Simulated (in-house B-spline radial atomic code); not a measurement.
**Rg⁶⁺: excited configurations**

How much energy does it take to promote electrons of Rg⁶⁺ to other shells? Each configuration is solved by itself and compared with the reference.

Method: scalar-relativistic (spin-free one-electron X2C) B97-1, spin-polarised, spherical density, exact exchange averaged over the configuration, Fermi nucleus, basis-set limit. Code: in-house B-spline radial atomic code version 1.

### Step 1. The atom as given

```
element       : roentgenium (Z = 111)
charge        : +6
electrons     : 105
configuration : [Rn] 5f14 6d5
Hamiltonian   : scalar-relativistic (X2C)
nucleus       : Fermi, rms radius 6.052 fm
```

The outer shells:

[Rn] 5f14 6d5
```
[Rn] core
5f [↑↓][↑↓][↑↓][↑↓][↑↓][↑↓][↑↓]
6d [↑ ][↑ ][↑ ][↑ ][↑ ]
```

Where spins are not typed, each open shell is filled with up spins first.

The configuration is taken from the isoelectronic series, and need not be the lowest at this charge.

Settings of the run:

```ini
Z = 111
electrons = 105.0
configuration = [Rn] 5f14 6d5
hamiltonian = x2c
method = b97_1
spin_polarised = True
nucleus = fermi
rms_radius = 6.0522139476378785
mass_number = 282
atomic_mass = 282.169343
speed_of_light = 137.035999084
exact_exchange = averaged over the configuration
```

From the earlier run of the reference: total energy -45881.627497 hartree. Levels, eight at most:

| orbital | occupation | energy (eV) | <r> (bohr) |
| --- | --- | --- | --- |
| 5d down | 5 | -340.71 | 0.6035 |
| 6s up | 1 | -208.56 | 0.9534 |
| 6s down | 1 | -206.19 | 0.9450 |
| 5f up | 7 | -145.25 | 0.7293 |
| 5f down | 7 | -144.41 | 0.7238 |
| 6p up | 3 | -139.16 | 1.161 |
| 6p down | 3 | -134.75 | 1.152 |
| 6d up | 5 | -80.427 | 1.508 |

### Step 2. Configuration [Xe] 4f13 5d10 5f14 6s2 6p6 6d5 7d1

Settings: those of step 1 with these lines changed.

```diff
@@ -2,3 +2,3 @@
 electrons = 105.0
-configuration = [Rn] 5f14 6d5
+configuration = [Xe] 4f13 5d10 5f14 6s2 6p6 6d5 7d1
 hamiltonian = x2c
```

Started as:

```sh
$ python run_scf.py task.json out
```

task.json lists these runs, among others, and the program works through them in turn.

From the run's result record (rounded, not every field):

```text
{
  "status": "converged",
  "scf [iteration, energy, orbital gradient]": [
    [1, -45825.6265317, 3.11],
    [2, -45838.7687777, 0.557],
    [3, -45844.3584944, 0.136],
    [4, -45844.5650156, 0.0556],
    [5, -45844.5897127, 0.0154],
    [6, -45844.5920118, 0.0014],
    [7, -45844.5920304, 0.000791],
    [8, -45844.5920412, 2.91e-05],
    [9, -45844.5920412, 6.3e-06],
    [10, -45844.5920412, 2.05e-07]
  ],
  "energy [hartree]": {"total": -45844.5920412, "kinetic": 64813.2669165, "nuclear": -126052.711665, "coulomb": 16093.7520654, "exact_exchange": -143.371416915, "xc": -555.527941366},
  "orbitals [hartree, bohr; first row names the columns]": [
    ["name", "occ", "eps", "<r>"],
    ["1s up", 1.0, -6860.3422, 0.0089281],
    ["1s down", 1.0, -6860.3428, 0.0089281],
    ["2s up", 1.0, -1394.3454, 0.040639],
    ["2s down", 1.0, -1394.3299, 0.040639],
    ["2p up", 3.0, -1073.8778, 0.040827],
    ["2p down", 3.0, -1073.8616, 0.040827],
    ["3s up", 1.0, -377.09499, 0.10841],
    ["3s down", 1.0, -377.02529, 0.1084],
    ["3p up", 3.0, -291.11527, 0.1168],
    ["3p down", 3.0, -291.03149, 0.11678],
    ["3d up", 5.0, -230.76408, 0.10935],
    ["3d down", 5.0, -230.67999, 0.10932],
    ["4s up", 1.0, -110.58755, 0.23252],
    ["4s down", 1.0, -110.47095, 0.23255],
    ["4p up", 3.0, -82.433358, 0.25785],
    ["4p down", 3.0, -82.324893, 0.25791],
    ["4d up", 5.0, -59.723204, 0.26843],
    ["4d down", 5.0, -59.60381, 0.26854],
    ["5s up", 1.0, -31.084493, 0.45952],
    ["5s down", 1.0, -31.029399, 0.45979],
    ["5p up", 3.0, -21.571607, 0.525],
    ["5p down", 3.0, -21.52787, 0.52539],
    ["4f up", 7.0, -39.696801, 0.25476],
    ["4f down", 6.0, -39.587699, 0.25522],
    ["5d up", 5.0, -13.314125, 0.59613],
    ["5d down", 5.0, -13.273961, 0.59634],
    ["5f up", 7.0, -6.0021279, 0.70819],
    ["5f down", 7.0, -5.9539607, 0.70399],
    ["6s up", 1.0, -8.1604084, 0.9392],
    ["6s down", 1.0, -8.0571737, 0.93141],
    ["6p up", 3.0, -5.5202848, 1.1348],
    ["6p down", 3.0, -5.3414379, 1.1268],
    ["6d up", 5.0, -3.252517, 1.4491],
    ["7d up", 1.0, -1.4797198, 3.0745]
  ],
  "sum_r [bohr^k]": {"-1": 1233.548, "1": 49.26064, "2": 49.79034},
  "energy_minus_base [hartree]": 37.0354554
}
```

It took 0.36 s on 1 thread, shared host.

energy_minus_base is the energy less that of the reference run.

### Step 3. [Xe] 4f14 5d9 5f14 6s2 6p6 6d6

Settings: those of step 2 with these lines changed.

```diff
@@ -2,3 +2,3 @@
 electrons = 105.0
-configuration = [Xe] 4f13 5d10 5f14 6s2 6p6 6d5 7d1
+configuration = [Xe] 4f14 5d9 5f14 6s2 6p6 6d6
 hamiltonian = x2c
```

From the record:

```text
{
  "status": "converged",
  "scf [iteration, energy, orbital gradient]": [
    [1, -45853.7536996, 3.11],
    [2, -45866.9926552, 0.528],
    [3, -45871.6681718, 0.149],
    [4, -45871.862199, 0.0585],
    [5, -45871.8830077, 0.0181],
    [6, -45871.8856145, 0.00113],
    [7, -45871.8856323, 0.000518],
    [8, -45871.8856378, 2.95e-05],
    [9, -45871.8856378, 5.47e-06],
    [10, -45871.8856378, 2.67e-07]
  ],
  "energy [hartree]": {"total": -45871.8856378, "kinetic": 64834.1094791, "nuclear": -126191.563361, "coulomb": 16186.4457537, "exact_exchange": -143.882427335, "xc": -556.995082495},
  "orbitals [hartree, bohr; first row names the columns]": [
    ["name", "occ", "eps", "<r>"],
    ["1s up", 1.0, -6859.0667, 0.0089281],
    ["1s down", 1.0, -6859.0668, 0.0089281],
    ["2s up", 1.0, -1392.9814, 0.040637],
    ["2s down", 1.0, -1392.957, 0.040637],
    ["2p up", 3.0, -1072.5125, 0.040824],
    ["2p down", 3.0, -1072.4878, 0.040824],
    ["3s up", 1.0, -375.54882, 0.10841],
    ["3s down", 1.0, -375.53657, 0.1084],
    ["3p up", 3.0, -289.56998, 0.1168],
    ["3p down", 3.0, -289.55691, 0.1168],
    ["3d up", 5.0, -229.22653, 0.10935],
    ["3d down", 5.0, -229.20431, 0.10935],
    ["4s up", 1.0, -109.32565, 0.23296],
    ["4s down", 1.0, -109.30007, 0.23297],
    ["4p up", 3.0, -81.276408, 0.25859],
    ["4p down", 3.0, -81.252698, 0.25858],
    ["4d up", 5.0, -58.608083, 0.26958],
    ["4d down", 5.0, -58.577182, 0.26963],
    ["5s up", 1.0, -30.546448, 0.46194],
    ["5s down", 1.0, -30.46924, 0.46185],
    ["5p up", 3.0, -21.131276, 0.52807],
    ["5p down", 3.0, -21.043268, 0.52819],
    ["4f up", 7.0, -38.489123, 0.25649],
    ["4f down", 7.0, -38.465434, 0.25644],
    ["5d up", 5.0, -12.935011, 0.6004],
    ["5d down", 4.0, -12.869091, 0.60057],
    ["5f up", 7.0, -5.6693481, 0.71682],
    ["5f down", 7.0, -5.597765, 0.71471],
    ["6s up", 1.0, -7.8798974, 0.94312],
    ["6s down", 1.0, -7.7897432, 0.93794],
    ["6p up", 3.0, -5.2572461, 1.1441],
    ["6p down", 3.0, -5.1160738, 1.1378],
    ["6d up", 5.0, -3.0298449, 1.4792],
    ["6d down", 1.0, -2.9108606, 1.4994]
  ],
  "sum_r [bohr^k]": {"-1": 1234.792, "1": 47.79886, "2": 42.5601},
  "energy_minus_base [hartree]": 9.74185878
}
```

Run time: 0.33 s. Hardware: 1 thread, shared host.

### Step 4. [Xe] 4f14 5d10 5f14 6s2 6p5 6d5 7s1

Settings: those of step 3 with these lines changed.

```diff
@@ -2,3 +2,3 @@
 electrons = 105.0
-configuration = [Xe] 4f14 5d9 5f14 6s2 6p6 6d6
+configuration = [Xe] 4f14 5d10 5f14 6s2 6p5 6d5 7s1
 hamiltonian = x2c
```

From the record:

```text
{
  "status": "converged",
  "scf [iteration, energy, orbital gradient]": [
    [1, -45863.4975591, 3.11],
    [2, -45875.9847905, 0.403],
    [3, -45879.1719761, 0.139],
    [4, -45879.329887, 0.0542],
    [5, -45879.3482435, 0.0157],
    [6, -45879.3503347, 0.00112],
    [7, -45879.3503482, 0.000406],
    [8, -45879.3503514, 2.47e-05],
    [9, -45879.3503514, 3.24e-06],
    [10, -45879.3503514, 1.51e-07]
  ],
  "energy [hartree]": {"total": -45879.3503514, "kinetic": 64841.6856401, "nuclear": -126227.383836, "coulomb": 16208.1403901, "exact_exchange": -144.284007534, "xc": -557.508537487},
  "orbitals [hartree, bohr; first row names the columns]": [
    ["name", "occ", "eps", "<r>"],
    ["1s up", 1.0, -6858.7514, 0.0089281],
    ["1s down", 1.0, -6858.744, 0.0089281],
    ["2s up", 1.0, -1392.6442, 0.040637],
    ["2s down", 1.0, -1392.6288, 0.040637],
    ["2p up", 3.0, -1072.1758, 0.040825],
    ["2p down", 3.0, -1072.1596, 0.040825],
    ["3s up", 1.0, -375.25167, 0.10841],
    ["3s down", 1.0, -375.24238, 0.10841],
    ["3p up", 3.0, -289.27457, 0.11681],
    ["3p down", 3.0, -289.26526, 0.11681],
    ["3d up", 5.0, -228.92391, 0.10935],
    ["3d down", 5.0, -228.91155, 0.10935],
    ["4s up", 1.0, -109.05112, 0.23298],
    ["4s down", 1.0, -109.03397, 0.23299],
    ["4p up", 3.0, -81.006273, 0.25863],
    ["4p down", 3.0, -80.990421, 0.25863],
    ["4d up", 5.0, -58.338462, 0.26964],
    ["4d down", 5.0, -58.320678, 0.26963],
    ["5s up", 1.0, -30.316736, 0.46244],
    ["5s down", 1.0, -30.279501, 0.46258],
    ["5p up", 3.0, -20.926134, 0.52937],
    ["5p down", 3.0, -20.893498, 0.52958],
    ["4f up", 7.0, -38.219652, 0.25658],
    ["4f down", 7.0, -38.206207, 0.25656],
    ["5d up", 5.0, -12.765555, 0.60354],
    ["5d down", 5.0, -12.731972, 0.60289],
    ["5f up", 7.0, -5.5564842, 0.72721],
    ["5f down", 7.0, -5.5050455, 0.7202],
    ["6s up", 1.0, -7.8783998, 0.94936],
    ["6s down", 1.0, -7.7182615, 0.94014],
    ["6p up", 3.0, -5.2986491, 1.1532],
    ["6p down", 2.0, -5.0771062, 1.1431],
    ["6d up", 5.0, -3.0954804, 1.4843],
    ["7s up", 1.0, -2.754918, 1.9436]
  ],
  "sum_r [bohr^k]": {"-1": 1235.121, "1": 47.92764, "2": 43.60562},
  "energy_minus_base [hartree]": 2.27714521
}
```

Run time: 0.33 s. Hardware: 1 thread, shared host.

### Step 5. Configuration [Rn] 5f14 6d4 7p1

Settings: those of step 4 with these lines changed.

```diff
@@ -2,3 +2,3 @@
 electrons = 105.0
-configuration = [Xe] 4f14 5d10 5f14 6s2 6p5 6d5 7s1
+configuration = [Rn] 5f14 6d4 7p1
 hamiltonian = x2c
```

From the record:

```text
{
  "status": "converged",
  "scf [iteration, energy, orbital gradient]": [
    [1, -45865.3461444, 3.11],
    [2, -45877.4358635, 0.442],
    [3, -45880.4779883, 0.14],
    [4, -45880.6272836, 0.0541],
    [5, -45880.6444451, 0.0158],
    [6, -45880.6464532, 0.00116],
    [7, -45880.6464661, 0.000391],
    [8, -45880.6464685, 2.39e-05],
    [9, -45880.6464685, 3.63e-06],
    [10, -45880.6464685, 1.59e-07]
  ],
  "energy [hartree]": {"total": -45880.6464685, "kinetic": 64842.7188028, "nuclear": -126232.869951, "coulomb": 16211.1873111, "exact_exchange": -144.238770751, "xc": -557.443860536},
  "orbitals [hartree, bohr; first row names the columns]": [
    ["name", "occ", "eps", "<r>"],
    ["1s up", 1.0, -6858.6874, 0.0089281],
    ["1s down", 1.0, -6858.6869, 0.0089281],
    ["2s up", 1.0, -1392.5994, 0.040637],
    ["2s down", 1.0, -1392.5901, 0.040637],
    ["2p up", 3.0, -1072.1307, 0.040825],
    ["2p down", 3.0, -1072.1209, 0.040825],
    ["3s up", 1.0, -375.21451, 0.10841],
    ["3s down", 1.0, -375.21018, 0.10841],
    ["3p up", 3.0, -289.23797, 0.11681],
    ["3p down", 3.0, -289.2333, 0.11681],
    ["3d up", 5.0, -228.88787, 0.10935],
    ["3d down", 5.0, -228.88003, 0.10936],
    ["4s up", 1.0, -109.01298, 0.23299],
    ["4s down", 1.0, -109.00384, 0.23299],
    ["4p up", 3.0, -80.968959, 0.25863],
    ["4p down", 3.0, -80.960362, 0.25863],
    ["4d up", 5.0, -58.300863, 0.26964],
    ["4d down", 5.0, -58.290019, 0.26964],
    ["5s up", 1.0, -30.275971, 0.46247],
    ["5s down", 1.0, -30.255274, 0.46254],
    ["5p up", 3.0, -20.887082, 0.52938],
    ["5p down", 3.0, -20.868739, 0.5295],
    ["4f up", 7.0, -38.183157, 0.25658],
    ["4f down", 7.0, -38.175156, 0.25656],
    ["5d up", 5.0, -12.726505, 0.60375],
    ["5d down", 5.0, -12.707922, 0.60346],
    ["6s up", 1.0, -7.8382126, 0.95043],
    ["6s down", 1.0, -7.7597752, 0.94378],
    ["6p up", 3.0, -5.2627637, 1.1539],
    ["6p down", 3.0, -5.1226933, 1.1457],
    ["5f up", 7.0, -5.5199152, 0.72761],
    ["5f down", 7.0, -5.4918046, 0.72307],
    ["6d up", 4.0, -3.079893, 1.4931],
    ["7p up", 1.0, -2.0547805, 2.4004]
  ],
  "sum_r [bohr^k]": {"-1": 1235.161, "1": 48.11954, "2": 44.99954},
  "energy_minus_base [hartree]": 0.981028076
}
```

Wall time 0.4 s (1 thread, shared host).

Radial density 4πr²n(r) and radial functions P(r) = rR(r):

```csv
r (bohr),4πr²n,6d up,7p up
0.00141,139.3,0.0001,0.0077
0.00223,176.2,0.0003,0.0138
0.00352,199.5,0.0009,0.0246
0.00557,193.4,0.0029,0.0431
0.00880,160.5,0.0087,0.0712
0.0139,149.4,0.0251,0.1052
0.0220,204.3,0.0658,0.1226
0.0347,228.3,0.1460,0.0744
0.0548,180.1,0.2416,-0.0659
0.0866,229.2,0.2073,-0.1572
0.137,165.2,-0.1144,0.0422
0.216,179.0,-0.3346,0.2047
0.342,85.86,0.1699,-0.1844
0.540,72.29,0.4626,-0.1486
0.853,34.99,-0.3859,0.4420
1.35,12.14,-0.9697,-0.0136
2.13,2.131,-0.5349,-0.7821
3.37,0.2242,-0.0816,-0.4437
5.32,0.002048,-0.0021,-0.0451
8.40,1.618e-07,0.0000,-0.0004
```

On the record's full grid the radial density has clear maxima near r = 0.0044, 0.028, 0.087, 0.22 bohr.

X-ray form factor of the spherical density:

| sinθ/λ (1/Å) | f (electrons) |
| --- | --- |
| 0 | 105.000 |
| 0.1 | 101.874 |
| 0.2 | 94.259 |
| 0.3 | 85.150 |
| 0.4 | 76.328 |
| 0.6 | 61.847 |
| 0.8 | 51.574 |
| 1 | 44.165 |
| 1.4 | 34.261 |
| 1.8 | 27.467 |
| 2.5 | 18.903 |
| 4 | 11.842 |
| 6 | 7.267 |

### Step 6. Configuration [Xe] 4f13 5d10 5f14 6s2 6p6 6d5 7f1

Settings: those of step 5 with these lines changed.

```diff
@@ -2,3 +2,3 @@
 electrons = 105.0
-configuration = [Rn] 5f14 6d4 7p1
+configuration = [Xe] 4f13 5d10 5f14 6s2 6p6 6d5 7f1
 hamiltonian = x2c
```

From the record:

```text
{
  "status": "converged",
  "scf [iteration, energy, orbital gradient]": [
    [1, -45825.0339538, 3.11],
    [2, -45838.4293677, 0.555],
    [3, -45843.8771438, 0.135],
    [4, -45844.0567111, 0.0553],
    [5, -45844.0778436, 0.0151],
    [6, -45844.0797477, 0.00124],
    [7, -45844.079763, 0.00067],
    [8, -45844.0797707, 6.01e-05],
    [9, -45844.0797709, 1.1e-05],
    [10, -45844.0797709, 1.2e-06],
    [11, -45844.0797709, 8.22e-08]
  ],
  "energy [hartree]": {"total": -45844.0797709, "kinetic": 64812.7139258, "nuclear": -126042.883163, "coulomb": 16084.9455982, "exact_exchange": -143.36718651, "xc": -555.488945022},
  "orbitals [hartree, bohr; first row names the columns]": [
    ["name", "occ", "eps", "<r>"],
    ["1s up", 1.0, -6860.431, 0.0089281],
    ["1s down", 1.0, -6860.4316, 0.0089281],
    ["2s up", 1.0, -1394.4334, 0.040639],
    ["2s down", 1.0, -1394.4183, 0.040639],
    ["2p up", 3.0, -1073.9657, 0.040827],
    ["2p down", 3.0, -1073.95, 0.040827],
    ["3s up", 1.0, -377.18049, 0.10841],
    ["3s down", 1.0, -377.11066, 0.1084],
    ["3p up", 3.0, -291.20069, 0.1168],
    ["3p down", 3.0, -291.11675, 0.11678],
    ["3d up", 5.0, -230.84958, 0.10935],
    ["3d down", 5.0, -230.76554, 0.10932],
    ["4s up", 1.0, -110.67226, 0.23252],
    ["4s down", 1.0, -110.55591, 0.23255],
    ["4p up", 3.0, -82.518038, 0.25785],
    ["4p down", 3.0, -82.409808, 0.2579],
    ["4d up", 5.0, -59.807792, 0.26843],
    ["4d down", 5.0, -59.688724, 0.26854],
    ["5s up", 1.0, -31.168523, 0.45952],
    ["5s down", 1.0, -31.113682, 0.45979],
    ["5p up", 3.0, -21.655617, 0.525],
    ["5p down", 3.0, -21.612046, 0.52539],
    ["4f up", 7.0, -39.781436, 0.25476],
    ["4f down", 6.0, -39.672347, 0.25522],
    ["5d up", 5.0, -13.397919, 0.5961],
    ["5d down", 5.0, -13.358068, 0.59633],
    ["5f up", 7.0, -6.0853969, 0.708],
    ["5f down", 7.0, -6.0376936, 0.70388],
    ["6s up", 1.0, -8.2410736, 0.93905],
    ["6s down", 1.0, -8.1400933, 0.9312],
    ["6p up", 3.0, -5.5996307, 1.1347],
    ["6p down", 3.0, -5.4226695, 1.1265],
    ["6d up", 5.0, -3.3298909, 1.4453],
    ["7f up", 1.0, -0.9963888, 4.2656]
  ],
  "sum_r [bohr^k]": {"-1": 1233.459, "1": 50.42853, "2": 59.55862},
  "energy_minus_base [hartree]": 37.5477257
}
```

It took 0.38 s on 1 thread, shared host.

### Step 7. Run with [Rn] 5f13 6d5 7f1

Settings: those of step 6 with these lines changed.

```diff
@@ -2,3 +2,3 @@
 electrons = 105.0
-configuration = [Xe] 4f13 5d10 5f14 6s2 6p6 6d5 7f1
+configuration = [Rn] 5f13 6d5 7f1
 hamiltonian = x2c
```

From the record:

```text
{
  "status": "converged",
  "scf [iteration, energy, orbital gradient]": [
    [1, -45859.502368, 3.11],
    [2, -45873.2903169, 0.487],
    [3, -45876.8720933, 0.138],
    [4, -45877.048671, 0.0546],
    [5, -45877.069669, 0.0171],
    [6, -45877.0717428, 0.00121],
    [7, -45877.071759, 0.000555],
    [8, -45877.0717654, 3.3e-05],
    [9, -45877.0717654, 6.52e-06],
    [10, -45877.0717654, 1.57e-06],
    [11, -45877.0717654, 7.65e-08]
  ],
  "energy [hartree]": {"total": -45877.0717654, "kinetic": 64840.2610479, "nuclear": -126177.030555, "coulomb": 16160.6331828, "exact_exchange": -144.049115048, "xc": -556.886325992},
  "orbitals [hartree, bohr; first row names the columns]": [
    ["name", "occ", "eps", "<r>"],
    ["1s up", 1.0, -6859.1947, 0.0089281],
    ["1s down", 1.0, -6859.1953, 0.0089281],
    ["2s up", 1.0, -1393.1231, 0.040638],
    ["2s down", 1.0, -1393.1106, 0.040638],
    ["2p up", 3.0, -1072.6545, 0.040826],
    ["2p down", 3.0, -1072.6418, 0.040825],
    ["3s up", 1.0, -375.77118, 0.10841],
    ["3s down", 1.0, -375.75444, 0.10841],
    ["3p up", 3.0, -289.79551, 0.11681],
    ["3p down", 3.0, -289.77668, 0.11681],
    ["3d up", 5.0, -229.44468, 0.10936],
    ["3d down", 5.0, -229.422, 0.10935],
    ["4s up", 1.0, -109.55737, 0.23297],
    ["4s down", 1.0, -109.53815, 0.23298],
    ["4p up", 3.0, -81.509307, 0.25861],
    ["4p down", 3.0, -81.49157, 0.2586],
    ["4d up", 5.0, -58.841219, 0.26961],
    ["4d down", 5.0, -58.818869, 0.26959],
    ["5s up", 1.0, -30.804152, 0.46218],
    ["5s down", 1.0, -30.745899, 0.46213],
    ["5p up", 3.0, -21.400279, 0.52855],
    ["5p down", 3.0, -21.338269, 0.52859],
    ["4f up", 7.0, -38.72963, 0.25652],
    ["4f down", 7.0, -38.705032, 0.25655],
    ["5d up", 5.0, -13.216832, 0.60138],
    ["5d down", 5.0, -13.146903, 0.6012],
    ["6s up", 1.0, -8.2039553, 0.94328],
    ["6s down", 1.0, -8.0838905, 0.93609],
    ["6p up", 3.0, -5.5778414, 1.1396],
    ["6p down", 3.0, -5.3896999, 1.1326],
    ["5f up", 7.0, -5.9676231, 0.71881],
    ["5f down", 6.0, -5.9001172, 0.7144],
    ["6d up", 5.0, -3.3170299, 1.452],
    ["7f up", 1.0, -0.99385512, 4.2796]
  ],
  "sum_r [bohr^k]": {"-1": 1234.66, "1": 50.32252, "2": 59.75063},
  "energy_minus_base [hartree]": 4.55573117
}
```

Run time: 0.38 s. Hardware: 1 thread, shared host.

### Step 8. Energies above the reference

| net move | configuration | 2|M_S|+1 | energy above the reference (eV) | largest <r> (bohr) |
| --- | --- | --- | --- | --- |
| 6d → 7p | [Rn] 5f14 6d4 7p1 | 6 | 26.695 | 2.40 |
| 6p → 7s | [Xe] 4f14 5d10 5f14 6s2 6p5 6d5 7s1 | 8 | 61.964 | 1.94 |
| 5f → 7f | [Rn] 5f13 6d5 7f1 | 8 | 123.97 | 4.28 |
| 5d → 6d | [Xe] 4f14 5d9 5f14 6s2 6p6 6d6 | 6 | 265.09 | 1.50 |
| 4f → 7d | [Xe] 4f13 5d10 5f14 6s2 6p6 6d5 7d1 | 8 | 1007.79 | 3.07 |
| 4f → 7f | [Xe] 4f13 5d10 5f14 6s2 6p6 6d5 7f1 | 8 | 1021.73 | 4.27 |

At the bottom stands 6d → 7p (26.695 eV), at the top 4f → 7f (1021.73 eV). 3 of them lie more than 60 % above minus the reference's highest level (80.427 eV), in the range where a state can decay by emitting an electron. Two partly filled shells share a symmetry and can mix in the average, which may lower the energy, for: 5d → 6d. The reference has 2|M_S|+1 = 6; 4 of the configurations differ from it in spin. These are spherical averages at the typed spins, not spectroscopic levels.
